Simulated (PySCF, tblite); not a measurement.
# C7H8O: changes of charge, part 3 of 3

tblite 0.8.0 and PySCF 2.14.0. Atoms count from 0. The steps go on from the part before.

## Step 17: Single point (C₇H₈O): M06-L/def2-SVP

Geometry: PBE0-D3(BJ)/ma-def2-SVP.

What the job is given:

```
{"job": {"kind": "sp", "xc": "M06-L", "basis": "def2-SVP", "grid": 0}, "charge": 0, "multiplicity": 1}
C     -2.674673     0.138033    -0.197827
O     -1.601502    -0.574449    -0.747824
C     -0.347185    -0.296868    -0.329046
C      0.681168    -1.043069    -0.921828
C      2.001557    -0.824824    -0.551152
C      2.321352     0.136522     0.412647
C      1.297622     0.874657     0.997967
C     -0.036223     0.667329     0.636041
H     -3.583792    -0.244171    -0.678503
H     -2.753124    -0.019137     0.892409
H     -2.591664     1.220654    -0.399069
H      0.415178    -1.789625    -1.672651
H      2.793780    -1.413281    -1.020761
H      3.360638     0.305467     0.701970
H      1.530517     1.629930     1.752852
H     -0.818665     1.260036     1.110758
```

The log of the run:

```text
final grid: 13648 points
cycle   1  E = -346.3529269178  dE =  9.917e-01  |g| = 6.082e-01  |ddm| = 4.640e+00
cycle   2  E = -346.2717144493  dE =  8.121e-02  |g| = 8.621e-01  |ddm| = 2.008e+00
cycle   3  E = -346.4487516663  dE = -1.770e-01  |g| = 1.261e-01  |ddm| = 1.118e+00
cycle   4  E = -346.4515713930  dE = -2.820e-03  |g| = 5.790e-02  |ddm| = 1.827e-01
cycle   5  E = -346.4523794095  dE = -8.080e-04  |g| = 1.532e-02  |ddm| = 1.161e-01
cycle   6  E = -346.4524104764  dE = -3.107e-05  |g| = 1.159e-02  |ddm| = 3.467e-02
cycle   7  E = -346.4524492606  dE = -3.878e-05  |g| = 1.678e-03  |ddm| = 1.483e-02
cycle   8  E = -346.4524498271  dE = -5.665e-07  |g| = 9.330e-04  |ddm| = 3.096e-03
cycle   9  E = -346.4524500469  dE = -2.198e-07  |g| = 1.348e-04  |ddm| = 1.258e-03
cycle  10  E = -346.4524500491  dE = -2.263e-09  |g| = 9.086e-05  |ddm| = 3.770e-04
converged SCF energy = -346.4524500491
```

Run time: 7.5 s. Hardware: 1 thread of Arm Neoverse V2, shared host.

A normal end doesn't make this result sound: grid level 0 is too coarse.

## Step 18: Single point (C₇H₈O+ (doublet)): M06-L/def2-SVP

Geometry: PBE0-D3(BJ)/ma-def2-SVP, that of another charge or spin state.

Settings changed since step 17:

```diff
@@ -1,2 +1,2 @@
-{"job": {"kind": "sp", "xc": "M06-L", "basis": "def2-SVP", "grid": 0}, "charge": 0, "multiplicity": 1}
+{"job": {"kind": "sp", "xc": "M06-L", "basis": "def2-SVP", "grid": 0}, "charge": 1, "multiplicity": 2}
 C     -2.674673     0.138033    -0.197827
```

The log of the run:

```text
final grid: 13648 points
cycle   1  E = -346.0827865501  dE =  3.612e-02  |g| = 3.674e-01  |ddm| = 7.274e-01
cycle   2  E = -345.7961258079  dE =  2.867e-01  |g| = 8.229e-01  |ddm| = 1.200e+00
cycle   3  E = -346.1225339754  dE = -3.264e-01  |g| = 2.243e-01  |ddm| = 9.787e-01
cycle   4  E = -346.1516942626  dE = -2.916e-02  |g| = 2.683e-02  |ddm| = 2.571e-01
cycle   5  E = -346.1519243964  dE = -2.301e-04  |g| = 1.896e-02  |ddm| = 4.742e-02
cycle   6  E = -346.1520939214  dE = -1.695e-04  |g| = 6.905e-03  |ddm| = 2.273e-02
cycle   7  E = -346.1521216090  dE = -2.769e-05  |g| = 4.139e-03  |ddm| = 1.063e-02
cycle   8  E = -346.1521377787  dE = -1.617e-05  |g| = 1.699e-03  |ddm| = 7.569e-03
cycle   9  E = -346.1521420364  dE = -4.258e-06  |g| = 1.178e-03  |ddm| = 4.739e-03
cycle  10  E = -346.1521433470  dE = -1.311e-06  |g| = 5.886e-04  |ddm| = 2.395e-03
cycle  11  E = -346.1521437026  dE = -3.556e-07  |g| = 3.855e-04  |ddm| = 1.693e-03
cycle  12  E = -346.1521437833  dE = -8.078e-08  |g| = 1.779e-04  |ddm| = 6.195e-04
cycle  13  E = -346.1521438014  dE = -1.806e-08  |g| = 1.052e-04  |ddm| = 3.415e-04
cycle  14  E = -346.1521438077  dE = -6.349e-09  |g| = 4.830e-05  |ddm| = 1.495e-04
converged SCF energy = -346.1521438077
```

It took 12 s on 1 thread of Arm Neoverse V2, shared host.

The run ended normally, but its values are not to be used for the molecule: grid level 0 is too coarse.

## Step 19: Single point (C₇H₈O): M06-L/def2-SVP

Geometry: PBE0-D3(BJ)/ma-def2-SVP, that of another charge or spin state.

What the job is given:

```
{"job": {"kind": "sp", "xc": "M06-L", "basis": "def2-SVP", "grid": 0}, "charge": 0, "multiplicity": 1}
C     -2.710539     0.100812    -0.158333
O     -1.548595    -0.563679    -0.668790
C     -0.342213    -0.278408    -0.295898
C      0.689272    -1.054409    -0.930570
C      2.002427    -0.830551    -0.601094
C      2.322613     0.156866     0.355322
C      1.304953     0.925852     0.982153
C     -0.015458     0.723281     0.671036
H     -3.559146    -0.354799    -0.677206
H     -2.792030    -0.069718     0.924661
H     -2.657634     1.174752    -0.386641
H      0.384827    -1.804693    -1.663211
H      2.796676    -1.411551    -1.073671
H      3.367551     0.335506     0.620962
H      1.581943     1.683190     1.718654
H     -0.797996     1.311456     1.151132
```

The log of the run:

```text
final grid: 13648 points
cycle   1  E = -346.3425221989  dE =  9.740e-01  |g| = 6.157e-01  |ddm| = 4.583e+00
cycle   2  E = -346.2622324818  dE =  8.029e-02  |g| = 8.599e-01  |ddm| = 1.979e+00
cycle   3  E = -346.4411283667  dE = -1.789e-01  |g| = 1.166e-01  |ddm| = 1.110e+00
cycle   4  E = -346.4434549266  dE = -2.327e-03  |g| = 6.167e-02  |ddm| = 1.881e-01
cycle   5  E = -346.4444367818  dE = -9.819e-04  |g| = 1.938e-02  |ddm| = 1.171e-01
cycle   6  E = -346.4445129887  dE = -7.621e-05  |g| = 1.160e-02  |ddm| = 3.667e-02
cycle   7  E = -346.4445470901  dE = -3.410e-05  |g| = 2.122e-03  |ddm| = 1.444e-02
cycle   8  E = -346.4445479536  dE = -8.635e-07  |g| = 1.117e-03  |ddm| = 3.739e-03
cycle   9  E = -346.4445482455  dE = -2.919e-07  |g| = 4.615e-04  |ddm| = 1.917e-03
cycle  10  E = -346.4445482991  dE = -5.361e-08  |g| = 2.012e-04  |ddm| = 7.926e-04
cycle  11  E = -346.4445483103  dE = -1.127e-08  |g| = 3.631e-05  |ddm| = 2.682e-04
cycle  12  E = -346.4445483106  dE = -2.233e-10  |g| = 2.275e-05  |ddm| = 5.579e-05
converged SCF energy = -346.4445483106
```

Run time: 8.8 s. Hardware: 1 thread of Arm Neoverse V2, shared host.

The run ended normally, but its values are not to be used for the molecule: grid level 0 is too coarse.

## Step 20: Single point (C₇H₈O+ (doublet), CO[C]1C=CC=C[CH+]1): M06-L/def2-SVP

Geometry: PBE0-D3(BJ)/ma-def2-SVP.

Settings changed since step 19:

```diff
@@ -1,2 +1,2 @@
-{"job": {"kind": "sp", "xc": "M06-L", "basis": "def2-SVP", "grid": 0}, "charge": 0, "multiplicity": 1}
+{"job": {"kind": "sp", "xc": "M06-L", "basis": "def2-SVP", "grid": 0}, "charge": 1, "multiplicity": 2}
 C     -2.710539     0.100812    -0.158333
```

The log of the run:

```text
final grid: 13648 points
cycle   1  E = -346.1051805979  dE =  2.091e-02  |g| = 3.179e-01  |ddm| = 6.934e-01
cycle   2  E = -346.0013260383  dE =  1.039e-01  |g| = 5.557e-01  |ddm| = 9.265e-01
cycle   3  E = -346.1420189424  dE = -1.407e-01  |g| = 1.677e-01  |ddm| = 6.840e-01
cycle   4  E = -346.1583802022  dE = -1.636e-02  |g| = 1.790e-02  |ddm| = 1.822e-01
cycle   5  E = -346.1584739428  dE = -9.374e-05  |g| = 1.459e-02  |ddm| = 3.475e-02
cycle   6  E = -346.1585878290  dE = -1.139e-04  |g| = 5.929e-03  |ddm| = 1.954e-02
cycle   7  E = -346.1586102733  dE = -2.244e-05  |g| = 2.960e-03  |ddm| = 7.739e-03
cycle   8  E = -346.1586208070  dE = -1.053e-05  |g| = 1.139e-03  |ddm| = 5.978e-03
cycle   9  E = -346.1586228719  dE = -2.065e-06  |g| = 8.385e-04  |ddm| = 3.399e-03
cycle  10  E = -346.1586234007  dE = -5.288e-07  |g| = 4.372e-04  |ddm| = 1.644e-03
cycle  11  E = -346.1586235533  dE = -1.525e-07  |g| = 2.068e-04  |ddm| = 9.523e-04
cycle  12  E = -346.1586235651  dE = -1.188e-08  |g| = 1.739e-04  |ddm| = 4.103e-04
cycle  13  E = -346.1586235811  dE = -1.593e-08  |g| = 8.116e-05  |ddm| = 2.350e-04
cycle  14  E = -346.1586235850  dE = -3.937e-09  |g| = 2.788e-05  |ddm| = 1.241e-04
converged SCF energy = -346.1586235850
```

Run time: 12 s. Hardware: 1 thread of Arm Neoverse V2, shared host.

The run ended normally, but its values are not to be used for the molecule: grid level 0 is too coarse.

## Step 21: Single point (C₇H₈O− (doublet)): M06-L/def2-SVP

Geometry: PBE0-D3(BJ)/ma-def2-SVP, that of another charge or spin state.

What the job is given:

```
{"job": {"kind": "sp", "xc": "M06-L", "basis": "def2-SVP", "grid": 0}, "charge": -1, "multiplicity": 2}
C     -2.674673     0.138033    -0.197827
O     -1.601502    -0.574449    -0.747824
C     -0.347185    -0.296868    -0.329046
C      0.681168    -1.043069    -0.921828
C      2.001557    -0.824824    -0.551152
C      2.321352     0.136522     0.412647
C      1.297622     0.874657     0.997967
C     -0.036223     0.667329     0.636041
H     -3.583792    -0.244171    -0.678503
H     -2.753124    -0.019137     0.892409
H     -2.591664     1.220654    -0.399069
H      0.415178    -1.789625    -1.672651
H      2.793780    -1.413281    -1.020761
H      3.360638     0.305467     0.701970
H      1.530517     1.629930     1.752852
H     -0.818665     1.260036     1.110758
```

The log of the run:

```text
final grid: 13648 points
cycle   1  E = -346.0749288054  dE =  2.811e-01  |g| = 5.873e-01  |ddm| = 1.015e+01
cycle   2  E = -343.7473213885  dE =  2.328e+00  |g| = 1.874e+00  |ddm| = 1.042e+01
cycle   3  E = -346.3143513917  dE = -2.567e+00  |g| = 3.717e-01  |ddm| = 2.047e+00
cycle   4  E = -346.3711565003  dE = -5.681e-02  |g| = 1.756e-01  |ddm| = 5.191e-01
cycle   5  E = -346.3859417101  dE = -1.479e-02  |g| = 7.513e-02  |ddm| = 2.384e-01
cycle   6  E = -346.3881399630  dE = -2.198e-03  |g| = 4.371e-02  |ddm| = 9.029e-02
cycle   7  E = -346.3891655069  dE = -1.026e-03  |g| = 2.476e-02  |ddm| = 9.675e-02
cycle   8  E = -346.3895316338  dE = -3.661e-04  |g| = 6.138e-03  |ddm| = 4.539e-02
cycle   9  E = -346.3895490904  dE = -1.746e-05  |g| = 3.710e-03  |ddm| = 1.419e-02
cycle  10  E = -346.3895579083  dE = -8.818e-06  |g| = 7.949e-04  |ddm| = 6.076e-03
cycle  11  E = -346.3895585866  dE = -6.784e-07  |g| = 3.479e-04  |ddm| = 1.763e-03
cycle  12  E = -346.3895587012  dE = -1.145e-07  |g| = 3.336e-04  |ddm| = 1.565e-03
cycle  13  E = -346.3895587683  dE = -6.715e-08  |g| = 9.748e-05  |ddm| = 5.118e-04
cycle  14  E = -346.3895587792  dE = -1.085e-08  |g| = 8.284e-05  |ddm| = 4.662e-04
cycle  15  E = -346.3895587833  dE = -4.149e-09  |g| = 4.499e-05  |ddm| = 1.857e-04
converged SCF energy = -346.3895587833
```

It took 13 s on 1 thread of Arm Neoverse V2, shared host.

It converged, yet the result is unsound: grid level 0 is too coarse.

## Step 22: Changes of charge: M06-L/def2-SVP

This step combines the energies above: geometries from PBE0-D3(BJ)/ma-def2-SVP, zero-point and thermal terms from GFN2-xTB.

Settings changed since step 21:

```diff
@@ -1,2 +1,2 @@
-{"job": {"kind": "sp", "xc": "M06-L", "basis": "def2-SVP", "grid": 0}, "charge": -1, "multiplicity": 2}
+{"job": {"kind": "rx", "dirs": [1, -1], "geom": {"xc": "PBE0", "basis": "ma-def2-SVP", "d3": "d3bj", "grid": 1}, "level": {"xc": "M06-L", "basis": "def2-SVP", "grid": 0}}, "charge": 0, "multiplicity": 1}
 C     -2.674673     0.138033    -0.197827
```

Output (the driver's rows laid out field by field):

```text
ionisation and electron attachment, M06-L/def2-SVP // PBE0-D3(BJ)/ma-def2-SVP

row 1
  change                  oxidation
  charge                  1
  multiplicity            2
  vertical_ev             8.1717
  vertical_s2             0.765
  formula                 C7H8O
  smiles                  CO[C]1C=CC=C[CH+]1
  kept                    yes
  pieces                  1
  point_group             Cs
  adiabatic_electronic_ev 7.9954
  adiabatic_ev            7.9263
  free_energy_ev          7.8919
  s2                      0.767
  bonds_moved             1 2 1.351 1.295; 2 3 1.402 1.438; 0 1 1.401 1.433; 2 7 1.399 1.43
  spin_on                 5 C 0.414; 1 O 0.235; 3 C 0.219; 2 C 0.15
  charge_moved            1 O 0.155; 5 C 0.146; 2 C 0.093; 3 C 0.087
  vertical_back_ev        7.7804
  relaxation_parent_ev    0.215
  relaxation_ion_ev       0.1763
  reorganisation_ev       0.3913

row 2
  change                  reduction
  charge                  -1
  multiplicity            2
  vertical_ev             -1.7114
  vertical_s2             0.764
```

Run time: 53 s. Hardware: 1 thread of Arm Neoverse V2, shared host.

What is wrong: the input is at fault (the grid is far too coarse), so its values are no properties of the molecule.

## Step 23: Outcome

The summary covers parts 1 to 3.

| quantity | value |
| --- | --- |
| strongest single infrared mode (GFN2-xTB) | 1249 cm⁻¹, 199 km/mol |
| zero-point energy (GFN2-xTB) | 80.9 kcal/mol |
| point group | Cs |
| rotational constants (main isotopes) | 5.06, 1.57, 1.21 GHz |
| ionisation energy (wB97X-D3(BJ)/ma-def2-SVP) | vertical 8.45 eV, adiabatic 8.14 eV |
| electron affinity (wB97X-D3(BJ)/ma-def2-SVP) | vertical -1.48 eV (unbound: the value hangs on the basis) |
| runs | 0 failed, 6 ended on unsound input |

In words: All 42 modes are real, so the xTB geometry is a minimum. The strongest single mode, at 1249 cm⁻¹, is carried by C2, O1, H12, H14. Unscaled tight-binding wavenumbers are off by several per cent, some by more. Its intensities can rank the bands wrongly. Over 2 steps the energy fell by 0.039 eV; of the close pairs, C3–H11 changed most, 1.079 to 1.092 Å (PBE0/ma-def2-SVP). At wB97X-D3(BJ)/ma-def2-SVP, relaxation with the zero-point term after oxidation moves the energy taken up from 8.45 eV (vertical) to 8.14 eV (adiabatic, with zero-point energy).
